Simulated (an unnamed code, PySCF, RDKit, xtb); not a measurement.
# Which structure has the formula AlSiNH3F?

Only the formula AlSiNH3F is given. Aim: find the structure of lowest free energy at 298.15 K, then its properties.

Plan: many cheap relaxations first (GFN2-xTB), then density-functional screening, relaxation at B3LYP/6-31G*, vibrations and a final energy. The numbers are computed, not measured.

7 further runs of the same task are left out: 7 set aside as unsound or not needed.

**1. Possible bonding patterns**

All bonding patterns within simple valence rules are listed by program: one Lewis structure each, at most two rings and one unusual centre or charged pair. O–O, O–halogen and N–halogen bonds and N–N–N chains are not drawn. That gives 39 candidates.

c095 [F][Al@@H-]1[NH2+][Si]1; c143 [F][AlH][N]=[SiH2]; c206 N[Si@H](F)[Al] (triplet); c230 N=[Si+][AlH2-][F]; c237 [F][AlH][NH][SiH]; c282 F[Si]#[N+][AlH3-]; c284 F/[SiH]=[N]/[AlH2]; c301 [NH2][Al]([F])[SiH] (triplet); c322 F[Si@@H]1[NH][AlH]1; c332 N=[SiH][AlH][F]; c340 [F][AlH2-][N+]#[SiH]; c365 N=[Si](F)[AlH2]; c369 F[SiH2][NH][Al]; c387 F[Si][NH][AlH2] (triplet); c462 [F][Al]1[NH2+][SiH-]1; c468 N[Si][AlH][F]; c523 [NH2][Al+][SiH-]F; c541 [NH2][AlH][Si]F (triplet); c551 [F][Al@@H-]1[NH+]=[SiH]1; c561 N[Si@H](F)[Al]; c613 F[Si-]1[NH2+][AlH]1; c640 N=[Si@H-](F)[AlH+]; c647 F[Si]1=[NH+][AlH2-]1; c649 N[Si-](F)[AlH+]; c676 [NH2][AlH][Si]F; c694 F/[SiH]=[N]\[AlH2]; c701 [F][AlH][NH][SiH] (triplet); c704 F[SiH2][NH][Al] (triplet); c744 F[Si][NH][AlH2]; c761 [F][Al]1[NH][SiH2]1; c786 [F][AlH2-][NH+]=[Si]; c801 [F][Al@@H-]1[NH2+][Si]1 (triplet); c804 [NH-][Al+][SiH2]F; c873 [F][AlH2-][NH+]=[Si] (triplet); c887 N[SiH-][Al+][F]; c915 [F][Al+][N-][SiH3]; c965 [NH2][Al]([F])[SiH]; c985 F[SiH2][N-][AlH+]; c999 N[Si][AlH][F] (triplet).

Candidates are built by distance geometry, with a force field where one applies, in up to four conformers (letters a to d). 12 starts with atoms placed at random are added, to find patterns that the rules miss.

**2. Search with GFN2-xTB**

All 76 starts are relaxed the same way. One of them, c551a (enumerated, embedded by distance geometry and UFF), in full:

Input file start.xyz:

```xyz
7
c551a
Al    -0.925542     1.285946    -1.623346
F     -0.350846     0.262810    -0.207530
N      0.245934     1.095241    -3.048495
Si     0.367664     2.586436    -2.313249
H     -2.436681     1.244488    -2.070510
H      0.526455     0.461136    -3.825946
H      1.051510     3.898353    -2.111097
```

The run is started by

```sh
$ xtb start.xyz --gfn 2 --opt
```

Output, cut to the lines that bear on the results:

```text
* xtb version 6.7.1
[...]
          :  # basis functions                  31          :
[...]
          :  # electrons                        22          :
[...]
          :  Hamiltonian                  GFN2-xTB          :
[...]
          :  net charge                          0          :
          :  unpaired electrons                  0          :
[...]
   *** convergence criteria satisfied after 16 iterations ***
[...]
   *** GEOMETRY OPTIMIZATION CONVERGED AFTER 14 ITERATIONS ***
[...]
   *** convergence criteria satisfied after 3 iterations ***
[...]
         ::                     SUMMARY                     ::
         :::::::::::::::::::::::::::::::::::::::::::::::::::::
         :: total energy             -12.090132359455 Eh    ::
         :: gradient norm              0.000786752286 Eh/a0 ::
         :: HOMO-LUMO gap              2.894640635267 eV    ::
         ::.................................................::
         :: SCC energy               -12.169147873045 Eh    ::
         :: -> isotropic ES            0.061990563863 Eh    ::
         :: -> anisotropic ES          0.002961481962 Eh    ::
         :: -> anisotropic XC         -0.004513521597 Eh    ::
         :: -> dispersion             -0.003956590341 Eh    ::
         :: repulsion energy           0.079015513590 Eh    ::
         :: add. restraining           0.000000000000 Eh    ::
         :: total charge              -0.000000000000 e     ::
         :::::::::::::::::::::::::::::::::::::::::::::::::::::
[...]
        11        2.0000           -0.3650794              -9.9343 (HOMO)
        12                         -0.2587034              -7.0397 (LUMO)
[...]
          | TOTAL ENERGY              -12.090132359455 Eh   |
          | GRADIENT NORM               0.000786752286 Eh/α |
          | HOMO-LUMO GAP               2.894640635267 eV   |
           -------------------------------------------------
[...]
```

**3. What the search left**

76 of the 76 relaxations converged; 26 ended on a minimum already found. 50 distinct structures remain, the lowest 22 here:

| label | start | SMILES after | spin | energy (kcal/mol) | note |
| --- | --- | --- | --- | --- | --- |
| c143a | drawn | [F][AlH][N]=[SiH2] | singlet | 0.0 |  |
| c786a | drawn | [F][AlH2]1[NH][Si]1 ‡ | singlet | 6.3 | bonds changed |
| c744a | drawn | [F][AlH2]1[NH][Si]1 ‡ | singlet | 7.4 | bonds changed |
| c353 | random | [F][AlH2]1[NH][Si]1 ‡ | singlet | 7.5 |  |
| c230a | drawn | [NH][Si][AlH2][F] ‡ | singlet | 8.0 |  |
| c237a | drawn and random | [F][Al@@H-]1[NH+]=[SiH]1 | singlet | 9.5 | bonds changed |
| c694a | drawn | F/[SiH]=[N]\[AlH2] | singlet | 18.9 |  |
| c744c | drawn | F[Si]1=[NH+][AlH2-]1 | singlet | 22.9 | bonds changed |
| c359 | random | [F][AlH][NH][SiH] | singlet | 23.3 |  |
| c340a | drawn | [F][AlH2-][N+]#[SiH] | singlet | 29.1 |  |
| c386 | random | [F][AlH2-][N+]#[SiH] | singlet | 29.4 |  |
| c640a | drawn | N=[SiH][AlH][F] | singlet | 29.4 | bonds changed |
| c332a | drawn | N=[SiH][AlH][F] | singlet | 30.1 |  |
| c332b | drawn | N=[SiH][AlH][F] | singlet | 30.8 |  |
| c292 | random | [H][H][AlH]([F])[N][Si] ‡ | singlet | 31.3 |  |
| c720 | random and drawn | [F][Al]1[NH][SiH2]1 | singlet | 33.4 |  |
| c468a | drawn | N[Si][AlH][F] | singlet | 37.0 |  |
| c915a | drawn | [F][Al+][N-][SiH3] | singlet | 38.9 |  |
| c468b | drawn | N[Si][AlH][F] | singlet | 39.7 |  |
| c965b | drawn | [NH2][Al]([F])[SiH] | singlet | 42.4 |  |
| c095a | drawn | [F][Al@@H-]1[NH2+][Si]1 | singlet | 42.7 |  |
| c369b | drawn and random | F[SiH2][NH][Al] | singlet | 43.9 |  |

‡ marks the bonded skeleton alone, with all bonds drawn single: no Lewis structure was assigned that passes a check against the bond lengths.

GFN2-xTB has no spin polarisation, so it can't rank spin states and is rough for open shells.

**4. Single points on the low minima**

A choice of the minima (the low ones first, few conformers of a pattern, up to a cap) and the lowest that fell apart get a single point at r2SCAN-D4/def2-SVP on the tight-binding geometry, and one at HF/STO-3G for comparison. The lowest singlets are also tried as triplets at the same geometry (label ending in t). Within 40 kcal/mol but not screened, among others: c353, c332b, c468b. The first, c143a:

Input file input.yaml:

```yaml
crystal:
  periodic: [false, false, false]
  atoms:
    - symbol: Al
      position_ang: [-1.034057, 1.614184, 0.037452]
    - symbol: F
      position_ang: [-2.044359, 0.781065, 1.048871]
    - symbol: "N"
      position_ang: [0.356124, 0.940290, -0.840059]
    - symbol: Si
      position_ang: [1.610682, 0.282283, -1.618186]
    - symbol: H
      position_ang: [-1.448344, 3.067813, -0.055010]
    - symbol: H
      position_ang: [2.011797, -1.122783, -1.557997]
    - symbol: H
      position_ang: [2.506262, 1.038833, -2.491712]
basis:
  gaussian: {orbitals: def2-SVP}
hamiltonian: {xc: r2scan, dispersion: d4}
scf: {lower_state_search: off}
output: {orbitals: {seedname: orbitals}}
```

The run is started by

```sh
$ dft run input.yaml --threads 1 --pin off --max-ram 2610MiB --events-out events.jsonl --progress --plain --runs-dir runs
```

Output, cut to the lines that bear on the results:

```text
Warning: RAYON_NUM_THREADS=1 ignored (pool sized by the plan → 1); use --threads N
Functional definition: r2SCAN
  name "r2SCAN"
[...]
883 factors; their error is unknown
[...]
mean field -18720.53804066 eV, -687.9670837580 hartree, gradient 4.1e-6 eV, S^2 0.000000; 0 other end points of the search recorded, 0 dependent functions left out
reference -18720.53805317 eV, -687.9670842174 hartree; 23, 23 occupied and 56, 56 virtual orbitals, 883 factors
Total energy: -18720.57080060 eV, -687.9682876635 hartree
Checks for a lower state left out: stability, starts, cluster_reference, orbital_swaps, neighbouring_geometries, increment
```

Run time: 3.9 s. Hardware: 1 thread of AMD EPYC (Zen 3), shared host.

Relative energies in kcal/mol, each column from its lowest structure that stays in one piece:

| label | SMILES | spin | GFN2-xTB | HF/STO-3G | r2SCAN-D4/def2-SVP |
| --- | --- | --- | --- | --- | --- |
| c359 | [F][AlH][NH][SiH] | singlet | 23.3 | 0.0 | 0.0 |
| c720 | [F][Al]1[NH][SiH2]1 | singlet | 33.4 | 50.4 | 4.5 |
| c237a | [F][Al@@H-]1[NH+]=[SiH]1 | singlet | 9.5 | 22.0 | 5.0 |
| c143a | [F][AlH][N]=[SiH2] | singlet | 0.0 | 46.4 | 9.5 |
| c744c | F[Si]1=[NH+][AlH2-]1 | singlet | 22.9 | 25.3 | 17.8 |
| c744a | [F][AlH2]1[NH][Si]1 ‡ | singlet | 7.4 | 27.3 | 18.0 |
| c786a | [F][AlH2]1[NH][Si]1 ‡ | singlet | 6.3 | 35.0 | 18.1 |
| c292 | [H][H][AlH]([F])[N][Si] ‡ | singlet | 31.3 | 51.1 | 19.2 |
| c694a | F/[SiH]=[N]\[AlH2] | singlet | 18.9 | 66.0 | 23.2 |
| c468a | N[Si][AlH][F] | singlet | 37.0 | 39.3 | 26.8 |
| c915a | [F][Al+][N-][SiH3] | singlet | 38.9 | 59.2 | 27.1 |
| c640a | N=[SiH][AlH][F] | singlet | 29.4 | 63.4 | 36.8 |
| c332a | N=[SiH][AlH][F] | singlet | 30.1 | 65.9 | 37.6 |
| c230a | [NH][Si][AlH2][F] ‡ | singlet | 8.0 | 63.0 | 38.2 |
| c359t | [F][AlH][NH][SiH] | triplet | – | – | 42.5 |
| c720t | [F][Al]1[NH][SiH2]1 | triplet | – | – | 67.7 |
| c237at | [F][Al@@H-]1[NH+]=[SiH]1 | triplet | – | – | 68.0 |
| c340a | [F][AlH2-][N+]#[SiH] | singlet | 29.1 | 110.2 | 77.3 |
| c386 | [F][AlH2-][N+]#[SiH] | singlet | 29.4 | 112.1 | 79.2 |

‡ marks the bonded skeleton alone, with all bonds drawn single: no Lewis structure was assigned that passes a check against the bond lengths.

Measured from c359, GFN2-xTB misplaces c386 by 73 kcal/mol against r2SCAN-D4/def2-SVP, so minima dropped on its energies alone could hide the lowest isomer.

**5. Patterns that tight binding lost**

Some ordinary bonding patterns rearranged or fell apart under GFN2-xTB. Their starts are relaxed at r2SCAN-D4/def2-SVP instead (label ending in r). The first, c365ar:

Input file input.yaml:

```yaml
crystal:
  periodic: [false, false, false]
  atoms:
    - {symbol: Al, position_ang: [0.060346, 2.696994, -3.309742]}
    - {symbol: F, position_ang: [1.330639, 0.088359, -1.283113]}
    - {symbol: N, position_ang: [-1.478301, 0.637370, -1.016759]}
    - {symbol: Si, position_ang: [-0.075503, 0.988658, -1.653266]}
    - {symbol: H, position_ang: [-1.532293, -0.111483, -0.289967]}
    - {symbol: H, position_ang: [-1.290872, 3.512588, -3.690757]}
    - {symbol: H, position_ang: [1.432067, 3.035099, -3.989744]}
basis:
  gaussian:
    orbitals: def2-SVP
output: {orbitals: {seedname: orbitals}}
relax:
  f_tol: 0.01
hamiltonian:
  xc: {name: r2SCAN}
  dispersion: d4
scf:
  lower_state_search: off
```

The run is started by

```sh
$ dft run input.yaml --threads 1 --pin off --max-ram 2610MiB --events-out events.jsonl --progress --plain --runs-dir runs
```

Output, cut to the lines that bear on the results:

```text
Warning: RAYON_NUM_THREADS=1 ignored (pool sized by the plan → 1); use --threads N
[...]
[... 2 set-up lines as earlier in the session ...]
[...]
883 factors; their error is unknown
[...]
mean field -18718.87931852 eV, -687.9061268435 hartree, gradient 5.3e-6 eV, S^2 0.000000; 0 other end points of the search recorded, 0 dependent functions left out
[...]
reference -18718.87932970 eV, -687.9061272544 hartree; 23, 23 occupied and 56, 56 virtual orbitals, 883 factors
[...]
Atom 3 at     0.000249     0.903444    -1.657667 Å, force    -0.000895    -0.000271     0.001153 eV/Å
Atom 4 at    -1.725908    -0.028847    -0.289341 Å, force     0.000294    -0.000620     0.000907 eV/Å
Atom 5 at    -1.301504     3.422006    -3.637915 Å, force     0.000893     0.000498    -0.002700 eV/Å
Atom 6 at     1.435136     3.087380    -3.989823 Å, force    -0.000334     0.000035     0.000206 eV/Å
Dipole moment:     0.098442     0.111076    -0.130803 e Å
Checks for a lower state left out: stability, starts, cluster_reference, orbital_swaps, neighbouring_geometries, increment
```

Wall time 48 s (1 thread of AMD EPYC (Zen 3), shared host).

Energies at r2SCAN-D4/def2-SVP after that relaxation, from the lowest structure of the screen (which was not relaxed at this level):

| label | SMILES | spin | energy (kcal/mol) |
| --- | --- | --- | --- |
| c365ar | N=[Si](F)[AlH2] | singlet | 43.6 |

**6. Relaxing the best candidates**

6 candidates are relaxed at B3LYP/6-31G* (chosen among the lowest in one piece). The first, c359:

Input file input.yaml:

```yaml
crystal:
  periodic: [false, false, false]
  atoms:
    - {symbol: Al, position_ang: [0.541619, 1.095681, 0.388418]}
    - {symbol: F, position_ang: [1.621817, 2.333283, 0.208716]}
    - {symbol: N, position_ang: [0.619582, -0.418260, -0.559227]}
    - {symbol: Si, position_ang: [0.038122, -1.932769, 0.058860]}
    - {symbol: H, position_ang: [-0.261069, -1.410462, 1.444186]}
    - {symbol: H, position_ang: [-0.544798, 1.394602, 1.396685]}
    - {symbol: H, position_ang: [0.984636, -0.441175, -1.504977]}
basis:
  gaussian:
    orbitals: 6-31G_st_-spherical.json
hamiltonian:
  xc: {name: B3LYP}
relax:
  f_tol: 0.003
scf:
  lower_state_search: off
```

The basis set 6-31G* is read from a file made from the Basis Set Exchange's data (not shown).

The run is started by

```sh
$ dft run input.yaml --threads 1 --pin off --max-ram 2610MiB --events-out events.jsonl --progress --plain --runs-dir runs
```

Output, cut to the lines that bear on the results:

```text
Warning: RAYON_NUM_THREADS=1 ignored (pool sized by the plan → 1); use --threads N
[...]
Functional definition: B3LYP
  name "B3LYP"
[...]
740 factors; integrals over basis functions are off by at most 5.7e-4 eV
[...]
mean field -18732.30792659 eV, -688.3996190880 hartree, gradient 3.4e-6 eV, S^2 0.000000; 0 other end points of the search recorded, 0 dependent functions left out
[...]
Atom 3 at     0.014372    -1.966486    -0.018451 Å, force    -0.000135    -0.000041     0.000011 eV/Å
Atom 4 at    -0.661013    -1.422758     1.253211 Å, force     0.000140     0.000247    -0.000053 eV/Å
Atom 5 at    -0.251266     1.301869     1.759791 Å, force     0.000081    -0.000079     0.000055 eV/Å
Atom 6 at     1.266098    -0.447385    -1.315254 Å, force     0.000131    -0.000092     0.000060 eV/Å
Dipole moment:     0.034414     0.008181    -0.050829 e Å
Checks for a lower state left out: stability, starts, cluster_reference, orbital_swaps, neighbouring_geometries, increment
```

Run time: 83 s. Hardware: 1 thread of AMD EPYC (Zen 3), shared host.

Energy change by step (eV): 0.0000, -0.0688, -0.0784, -0.0827, -0.0890, -0.0913, -0.0940, -0.0992, -0.1013, -0.0869, -0.1036, -0.1037, -0.1037, -0.1037, -0.1037.

After the run. Bond lengths: Al1–F2 1.659 Å, Al1–N3 1.812 Å, N3–Si4 1.744 Å, Si4–H5 1.539 Å, Al1–H6 1.568 Å, N3–H7 1.019 Å. Angles: F2–Al1–N3 116.9°, Al1–N3–Si4 127.3°, F2–Al1–H6 119.8°, N3–Al1–H6 123.3°, Al1–N3–H7 118.1°, Si4–N3–H7 114.6°, N3–Si4–H5 94.2°.

**7. The relaxed candidates**

```
label     spin  r2SCAN-D4/def2-SVP (kcal/mol)  B3LYP/6-31G*, relaxed (kcal/mol)     time                                 note
c744a  singlet                           18.0                               0.0     70 s  rearranged to [NH]1[AlH2][F][Si]1 ‡
 c359  singlet                            0.0                               5.3     83 s                                     
c237a  singlet                            5.0                               6.9     87 s      rearranged to [F][AlH][NH][SiH]
c744c  singlet                           17.8                               8.4     80 s        rearranged to F[Si][NH][AlH2]
c143a  singlet                            9.5                              12.1  1.7 min                                     
 c720  singlet                            4.5                              14.8     49 s
```

‡ marks the bonded skeleton alone, with all bonds drawn single: no Lewis structure was assigned that passes a check against the bond lengths.

c744a: Bond lengths: Al1–F2 1.921 Å, Al1–N3 1.909 Å, F2–Si4 1.815 Å, N3–Si4 1.680 Å, N3–H5 1.013 Å, Al1–H6 1.589 Å, Al1–H7 1.589 Å. Some angles: Al1–F2–Si4 96.0°, F2–Al1–N3 76.9°, Al1–N3–Si4 101.2°, F2–Si4–N3 85.9°, F2–Al1–H6 107.8°, F2–Al1–H7 107.7°, N3–Al1–H6 116.2°, N3–Al1–H7 116.2°, Al1–N3–H5 132.4°, Si4–N3–H5 126.4°.

c359: Bond lengths: Al1–F2 1.659 Å, Al1–N3 1.812 Å, N3–Si4 1.744 Å, Si4–H5 1.539 Å, Al1–H6 1.568 Å, N3–H7 1.019 Å. Angles: F2–Al1–N3 116.9°, Al1–N3–Si4 127.3°, F2–Al1–H6 119.8°, N3–Al1–H6 123.3°, Al1–N3–H7 118.1°, Si4–N3–H7 114.6°, N3–Si4–H5 94.2°.

c237a: Bond lengths: Al1–F2 1.658 Å, Al1–N3 1.811 Å, N3–Si4 1.747 Å, Al1–H5 1.569 Å, N3–H6 1.019 Å, Si4–H7 1.539 Å. Angles: F2–Al1–N3 116.8°, Al1–N3–Si4 124.3°, F2–Al1–H5 120.1°, N3–Al1–H5 123.1°, Al1–N3–H6 117.3°, Si4–N3–H6 118.4°, N3–Si4–H7 96.0°.

c744c: Bond lengths: Al1–N3 1.818 Å, F2–Si4 1.637 Å, N3–Si4 1.738 Å, N3–H5 1.023 Å, Al1–H6 1.581 Å, Al1–H7 1.584 Å. Angles: Al1–N3–Si4 127.3°, F2–Si4–N3 99.8°, Al1–N3–H5 117.1°, Si4–N3–H5 115.6°, N3–Al1–H6 117.6°, N3–Al1–H7 117.6°, H6–Al1–H7 124.8°.

**8. Harmonic analysis of the finalists**

The lowest few in one piece go on as finalists (c744c, c143a, c720 drop out). Harmonic vibrations at B3LYP/6-31G* test each finalist and give the zero-point energy and the thermal terms. The first, c744a:

Input file input.yaml:

```yaml
crystal:
  periodic: [false, false, false]
  atoms:
    - symbol: Al
      position_ang: [-1.323082, 2.014315, -0.852785]
    - symbol: F
      position_ang: [-1.065915, 0.825953, 0.634957]
    - symbol: "N"
      position_ang: [-2.120016, 0.387821, -1.456153]
    - symbol: Si
      position_ang: [-1.869990, -0.610927, -0.128171]
    - symbol: H
      position_ang: [-2.580923, 0.132637, -2.321725]
    - symbol: H
      position_ang: [-2.325632, 3.157606, -0.392512]
    - symbol: H
      position_ang: [0.109063, 2.357554, -1.448824]
basis:
  gaussian:
    orbitals: 6-31G_st_-spherical.json
hamiltonian:
  xc: {name: B3LYP}
scf:
  lower_state_search: off
phonons: {}
```

The basis set 6-31G* is read from a file made from the Basis Set Exchange's data (not shown).

The run is started by

```sh
$ dft run input.yaml --threads 1 --pin off --max-ram 2610MiB --events-out events.jsonl --progress --plain --runs-dir runs
```

Output, cut to the lines that bear on the results:

```text
Warning: RAYON_NUM_THREADS=1 ignored (pool sized by the plan → 1); use --threads N
[... 2 set-up lines as earlier in the session ...]
[...]
744 factors; integrals over basis functions are off by at most 4.3e-4 eV
[...]
mean field -18732.64008476 eV, -688.4118256755 hartree, gradient 3.2e-6 eV, S^2 0.000000; 0 other end points of the search recorded, 0 dependent functions left out
[...]
Atom 5 at    -2.325632     3.157606    -0.392512 Å, force     0.000153    -0.000177     0.000755 eV/Å
Atom 6 at     0.109063     2.357554    -1.448824 Å, force    -0.000552     0.000215    -0.000823 eV/Å
Dipole moment:    -0.227413    -0.429405    -0.197809 e Å
Vibrations: 174.04 349.90 396.70 421.86 520.31 555.48 599.13 649.86 701.10 793.20 891.00 989.75 1936.07 1936.59 3616.41 cm⁻¹, zero-point energy 0.900832 eV
Checks for a lower state left out: stability, starts, cluster_reference, orbital_swaps, neighbouring_geometries, increment
```

It took 2.9 min on 1 thread of AMD EPYC (Zen 3), shared host.

**9. Thermal terms of the finalists**

At 298.15 K and 1 atm, ideal gas, rigid rotor and harmonic oscillator:

```csv
label,SMILES,spin,point group,lowest mode (cm⁻¹),zero-point (kcal/mol),G − E (kcal/mol)
c744a,[NH]1[AlH2][F][Si]1 ‡,singlet,Cs,174,20.8,3.0
c359,[F][AlH][NH][SiH],singlet,Cs,52,21.1,2.2
c237a,[F][AlH][NH][SiH],singlet,Cs,69,20.9,2.0
```

‡ marks the bonded skeleton alone, with all bonds drawn single: no Lewis structure was assigned that passes a check against the bond lengths.

**10. Last filter: a higher level**

Single points at CCSD(T)/def2-TZVP on the refined geometries decide the order.

c744a, CCSD(T)/def2-TZVP:

Changes to input.yaml since step 8:

```diff
@@ -19,7 +19,5 @@
   gaussian:
-    orbitals: 6-31G_st_-spherical.json
-hamiltonian:
-  xc: {name: B3LYP}
-scf:
-  lower_state_search: off
-phonons: {}
+    orbitals: def2-TZVP
+correlation:
+  method: ccsd_t
+  frozen_orbitals: {"N": 1, Si: 5, H: 0, F: 1, Al: 5}
```

The run is started by

```sh
$ dft run input.yaml --threads 1 --pin off --max-ram 2610MiB --events-out events.jsonl --progress --plain --runs-dir runs
```

Output, cut to the lines that bear on the results:

```text
Warning: RAYON_NUM_THREADS=1 ignored (pool sized by the plan → 1); use --threads N
Functional definition: HF
  name "HF"
[...]
1001 factors; integrals over basis functions are off by at most 1.1e-3 eV
[...]
mean field -18685.20277071 eV, -686.6685365384 hartree, gradient 4.1e-6 eV, S^2 0.000000; 0 other end points of the search recorded, 0 dependent functions left out
12 core orbitals not correlated: weight in the atoms' cores, before any rotation towards them, 1.000 or more for the frozen orbitals, at most 0.000 for the correlated occupied ones
reference -18685.20277071 eV, -686.6685365384 hartree; 11, 11 occupied and 131, 131 virtual orbitals, 1001 factors
second order -17.25094159 eV of doubles, -0.00000000 eV of singles
cycle   1  -17.42422127 eV  change   -1.7e-1 eV  update   1.1e-1
[...]
cycle  10  -18.02595118 eV  change    6.0e-6 eV  update   1.5e-5
perturbative correction -0.66877436 eV, -0.0245770046 hartree
Total energy: -18703.89749626 eV, -687.3555550306 hartree
```

Wall time 78 s (1 thread of AMD EPYC (Zen 3), shared host); peak memory 1 GiB.

(Continued in part 2 of 2.)
